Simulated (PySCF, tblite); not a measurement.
# C3H3F: metal-cation adducts, part 4 of 4

tblite 0.8.0 and PySCF 2.14.0. Atoms count from 0. The steps go on from the part before.

## Step 29: Single point (C₃H₃CuF+): wB97X-D3(BJ)/STO-3G

Geometry: PBE0-D3(BJ)/def2-SVP.

The job: settings as JSON, then the geometry in Å.

```
{"job": {"kind": "sp", "xc": "wB97X", "basis": "STO-3G", "d3": "d3bj", "grid": 2}, "charge": 1, "multiplicity": 1}
C      1.722830    -0.437475    -0.365979
C      0.574841    -0.150789    -0.031012
C     -0.808394     0.190778     0.326752
F     -1.532730     0.143307    -0.863082
H      2.776209    -0.674298    -0.461652
H     -0.872022     1.205957     0.748410
H     -1.228845    -0.538275     1.036680
Cu     0.428851    -0.421446    -2.069635
```

The program printed:

```text
coarse grid: 35696 points
cycle   1  E = -1810.5306943046  dE =  2.244e+01  |g| = 4.705e+00  |ddm| = 7.253e+00
cycle   2  E = -1819.4240194789  dE = -8.893e+00  |g| = 2.745e+00  |ddm| = 7.679e+00
cycle   3  E = -1794.0550727445  dE =  2.537e+01  |g| = 5.724e+00  |ddm| = 1.568e+01
cycle   4  E = -1823.4902083679  dE = -2.944e+01  |g| = 3.714e+00  |ddm| = 1.415e+01
cycle   5  E = -1799.1266390899  dE =  2.436e+01  |g| = 4.951e+00  |ddm| = 9.889e+00
cycle   6  E = -1800.8550728892  dE = -1.728e+00  |g| = 5.846e+00  |ddm| = 1.514e+00
cycle   7  E = -1803.8767408083  dE = -3.022e+00  |g| = 7.930e+00  |ddm| = 1.440e+00
cycle   8  E = -1805.9647310157  dE = -2.088e+00  |g| = 8.753e+00  |ddm| = 9.795e-01
cycle   9  E = -1816.4822241423  dE = -1.052e+01  |g| = 6.356e+00  |ddm| = 4.140e+00
cycle  10  E = -1799.9672461510  dE =  1.651e+01  |g| = 5.006e+00  |ddm| = 5.337e+00
cycle  11  E = -1816.3930330703  dE = -1.643e+01  |g| = 3.159e+00  |ddm| = 1.103e+01
...
cycle 104  E = -1834.3809465248  dE = -3.154e-07  |g| = 1.937e-04  |ddm| = 2.637e-03
cycle 105  E = -1834.3809467748  dE = -2.500e-07  |g| = 1.900e-04  |ddm| = 2.153e-03
cycle 106  E = -1834.3809474309  dE = -6.561e-07  |g| = 1.772e-04  |ddm| = 5.597e-03
cycle 107  E = -1834.3809486415  dE = -1.211e-06  |g| = 1.549e-04  |ddm| = 1.141e-02
cycle 108  E = -1834.3809495674  dE = -9.259e-07  |g| = 1.347e-04  |ddm| = 1.052e-02
cycle 109  E = -1834.3809509648  dE = -1.397e-06  |g| = 1.016e-04  |ddm| = 2.536e-02
cycle 110  E = -1834.3809512609  dE = -2.962e-07  |g| = 6.444e-05  |ddm| = 9.857e-03
not converged; restarting with damping 0.5 and level shift 0.3
cycle 111  E = -1834.3809512666  dE = -5.704e-09  |g| = 5.931e-05  |ddm| = 1.442e-04
cycle 112  E = -1834.3809512760  dE = -9.342e-09  |g| = 5.690e-05  |ddm| = 2.536e-04
converged SCF energy = -1834.3809512760
```

Run time: 10 s. Hardware: 1 thread of Arm Neoverse V1, shared host.

The run ended normally, but its values are not to be used for the molecule: the basis STO-3G is minimal.

## Step 30: Single point (Cu+): wB97X-D3(BJ)/STO-3G

Geometry: atom.

The job: settings as JSON, then the geometry in Å.

```
{"job": {"kind": "sp", "xc": "wB97X", "basis": "STO-3G", "d3": "d3bj", "grid": 2}, "charge": 1, "multiplicity": 1}
Cu     0.000000     0.000000     0.000000
```

The program printed:

```text
coarse grid: 7440 points
cycle   1  E = -1610.0008510971  dE =  9.023e+00  |g| = 2.123e-01  |ddm| = 5.314e+00
cycle   2  E = -1619.2080465305  dE = -9.207e+00  |g| = 1.140e+00  |ddm| = 5.819e+00
cycle   3  E = -1619.2142442691  dE = -6.198e-03  |g| = 1.131e+00  |ddm| = 9.283e-03
cycle   4  E = -1619.3072692441  dE = -9.302e-02  |g| = 9.810e-01  |ddm| = 1.498e-01
cycle   5  E = -1619.4124789291  dE = -1.052e-01  |g| = 7.719e-01  |ddm| = 2.050e-01
cycle   6  E = -1619.4380180719  dE = -2.554e-02  |g| = 7.197e-01  |ddm| = 7.866e-02
cycle   7  E = -1609.9985269827  dE =  9.439e+00  |g| = 6.332e-02  |ddm| = 5.897e+00
cycle   8  E = -1609.9985920215  dE = -6.504e-05  |g| = 6.741e-02  |ddm| = 2.580e-02
cycle   9  E = -1619.3761939609  dE = -9.378e+00  |g| = 8.513e-01  |ddm| = 5.872e+00
cycle  10  E = -1609.9983012100  dE =  9.378e+00  |g| = 1.275e-02  |ddm| = 5.872e+00
cycle  11  E = -1619.2108404881  dE = -9.213e+00  |g| = 1.136e+00  |ddm| = 5.820e+00
...
cycle  49  E = -1610.0033096580  dE =  9.345e+00  |g| = 1.966e-01  |ddm| = 5.861e+00
cycle  50  E = -1621.1728623752  dE = -1.117e+01  |g| = 1.322e-01  |ddm| = 5.147e+00
cycle  51  E = -1609.9933070001  dE =  1.118e+01  |g| = 3.742e-01  |ddm| = 5.147e+00
cycle  52  E = -1621.1750869829  dE = -1.118e+01  |g| = 6.325e-02  |ddm| = 5.126e+00
cycle  53  E = -1621.1750481558  dE =  3.883e-05  |g| = 6.562e-02  |ddm| = 8.957e-03
cycle  54  E = -1621.1757927863  dE = -7.446e-04  |g| = 9.417e-04  |ddm| = 4.022e-02
cycle  55  E = -1621.1757939212  dE = -1.135e-06  |g| = 6.914e-04  |ddm| = 2.698e-03
cycle  56  E = -1621.1757901592  dE =  3.762e-06  |g| = 3.716e-04  |ddm| = 1.209e-02
cycle  57  E = -1621.1757889902  dE =  1.169e-06  |g| = 1.005e-04  |ddm| = 1.123e-02
cycle  58  E = -1621.1757889969  dE = -6.750e-09  |g| = 3.026e-05  |ddm| = 4.352e-04
converged SCF energy = -1621.1757889969
```

Run time: 0.67 s. Hardware: 1 thread of Arm Neoverse V1, shared host.

The run ended normally, but its values are not to be used for the molecule: the basis STO-3G is minimal.

## Step 31: Single point (C3H3CuF+): wB97X-D3(BJ)/STO-3G

Geometry: PBE0-D3(BJ)/def2-SVP.

The job: settings as JSON, then the geometry in Å.

```
{"job": {"kind": "sp", "xc": "wB97X", "basis": "STO-3G", "d3": "d3bj", "grid": 2}, "charge": 1, "multiplicity": 1}
C      1.160628     0.480927    -0.676385
C      0.120622     0.294524    -0.047249
C     -1.144715     0.095607     0.671902
F     -2.136750     0.632757    -0.146562
H      2.166630     0.549124    -1.074115
H     -1.143458     0.628169     1.635646
H     -1.348257    -0.974260     0.833843
Cu    -0.513926     1.255617    -1.758380
```

The program printed:

```text
coarse grid: 35696 points
cycle   1  E = -1810.5284437626  dE =  2.244e+01  |g| = 4.704e+00  |ddm| = 7.253e+00
cycle   2  E = -1819.4274042785  dE = -8.899e+00  |g| = 2.746e+00  |ddm| = 7.679e+00
cycle   3  E = -1794.0604576460  dE =  2.537e+01  |g| = 5.727e+00  |ddm| = 1.568e+01
cycle   4  E = -1823.4922180716  dE = -2.943e+01  |g| = 3.714e+00  |ddm| = 1.414e+01
cycle   5  E = -1799.1252892333  dE =  2.437e+01  |g| = 4.950e+00  |ddm| = 9.888e+00
cycle   6  E = -1800.8606195514  dE = -1.735e+00  |g| = 5.850e+00  |ddm| = 1.517e+00
cycle   7  E = -1803.8857918228  dE = -3.025e+00  |g| = 7.935e+00  |ddm| = 1.441e+00
cycle   8  E = -1806.0311411489  dE = -2.145e+00  |g| = 8.773e+00  |ddm| = 1.004e+00
cycle   9  E = -1816.5300991417  dE = -1.050e+01  |g| = 6.357e+00  |ddm| = 4.139e+00
cycle  10  E = -1799.9705042250  dE =  1.656e+01  |g| = 5.006e+00  |ddm| = 5.347e+00
cycle  11  E = -1816.3952408578  dE = -1.642e+01  |g| = 3.159e+00  |ddm| = 1.103e+01
...
cycle 157  E = -1834.3808568246  dE = -5.404e-06  |g| = 9.786e-04  |ddm| = 1.277e-02
cycle 158  E = -1834.3808596206  dE = -2.796e-06  |g| = 7.860e-04  |ddm| = 1.000e-02
cycle 159  E = -1834.3808612150  dE = -1.594e-06  |g| = 4.517e-04  |ddm| = 5.963e-03
cycle 160  E = -1834.3808620664  dE = -8.514e-07  |g| = 3.325e-04  |ddm| = 4.333e-03
cycle 161  E = -1834.3808624887  dE = -4.223e-07  |g| = 2.421e-04  |ddm| = 3.478e-03
cycle 162  E = -1834.3808626691  dE = -1.804e-07  |g| = 1.605e-04  |ddm| = 2.481e-03
cycle 163  E = -1834.3808627265  dE = -5.744e-08  |g| = 8.865e-05  |ddm| = 1.309e-03
cycle 164  E = -1834.3808627433  dE = -1.685e-08  |g| = 5.573e-05  |ddm| = 5.986e-04
cycle 165  E = -1834.3808627505  dE = -7.180e-09  |g| = 3.737e-05  |ddm| = 3.806e-04
cycle 166  E = -1834.3808627533  dE = -2.760e-09  |g| = 3.088e-05  |ddm| = 1.519e-04
converged SCF energy = -1834.3808627533
```

It took 16 s on 1 thread of Arm Neoverse V1, shared host.

It converged, yet the result is unsound: the basis STO-3G is minimal.

## Step 32: Metal-cation adducts: wB97X-D3(BJ)/STO-3G

This step combines the energies above: geometries from PBE0-D3(BJ)/def2-SVP, zero-point and thermal terms from PBE0-D3(BJ)/def2-SVP.

The job: settings as JSON, then the geometry in Å.

```
{"job": {"kind": "mc", "partners": ["Cu+", "Mg2+", "Na+"], "geom": {"xc": "PBE0", "basis": "def2-SVP", "d3": "d3bj", "grid": 1}, "hess": 1, "level": {"xc": "wB97X", "basis": "STO-3G", "d3": "d3bj"}}, "charge": 0, "multiplicity": 1}
C      1.608680    -0.270040    -0.437899
C      0.480411    -0.089689    -0.040582
C     -0.876224     0.115588     0.453298
F     -1.487529     1.178397    -0.154692
H      2.611253    -0.430205    -0.789855
H     -0.850467     0.296287     1.542207
H     -1.478757    -0.791731     0.272731
```

Output (the driver's rows laid out field by field):

```text
metal-cation adducts, wB97X-D3(BJ)/STO-3G // PBE0-D3(BJ)/def2-SVP

row 1
  formula                 C3H3CuF
  charge                  1
  multiplicity            1
  smiles                  C#CCF.[Cu+]
  kept                    yes
  pieces                  1
  point_group             Cs
  partner                 Cu+
  start_atom              0
  bound_to                0 C 2.139; 1 C 2.062
  nearest                 1 C 2.062
  parent_bonds_kept       yes
  electronic              343.43
  enthalpy                343.02
  free_energy             310.19

row 2
  formula                 C3H3CuF
  charge                  1
  multiplicity            1
  smiles                  C#CCF.[Cu+]
  kept                    yes
  pieces                  1
  point_group             Cs
  partner                 Cu+
  start_atom              3
  bound_to                0 C 2.139; 1 C 2.063
  nearest                 1 C 2.063
  parent_bonds_kept       yes
  electronic              343.2
  enthalpy                342.79
  free_energy             309.96
```

Wall time 28 s (1 thread of Arm Neoverse V1, shared host).

What is wrong: the input is at fault (the basis is minimal or nearly so), so its values are no properties of the molecule.

## Step 33: What came out

The summary covers parts 1 to 4.

```
                                                  quantity                               value
                 strongest single infrared mode (GFN2-xTB)                1034 cm⁻¹, 72 km/mol
                              zero-point energy (GFN2-xTB)                       29.6 kcal/mol
                                               point group                                  Cs
                      rotational constants (main isotopes)               36.59, 4.58, 4.18 GHz
binding enthalpy (−ΔH), Cu+ at C1 (wB97X-D3(BJ)/def2-TZVP)                        206.5 kJ/mol
binding enthalpy (−ΔH), Cu+ at C1 (wB97X-D3(BJ)/def2-TZVP)                        206.4 kJ/mol
     binding enthalpy (−ΔH), Mg2+ (wB97X-D3(BJ)/def2-TZVP)                        443.5 kJ/mol
      binding enthalpy (−ΔH), Na+ (wB97X-D3(BJ)/def2-TZVP)                        111.3 kJ/mol
                                                      runs  0 failed, 5 ended on unsound input
```

What this shows: No mode is imaginary among the 15: a minimum at this level. The strongest single mode, at 1034 cm⁻¹, moves mainly C2. GFN2-xTB is a fitted tight-binding method: band positions and strengths are rough. Its intensities can rank the bands wrongly. The optimisation took 8 steps and gained 0.040 eV; among the close pairs (by a distance rule), C0–H4 changed most, from 1.049 to 1.075 Å (PBE0/def2-SVP). At wB97X-D3(BJ)/def2-TZVP the binding enthalpy (−ΔH) runs from 111.3 kJ/mol (Na+) to 443.5 kJ/mol (Mg2+).
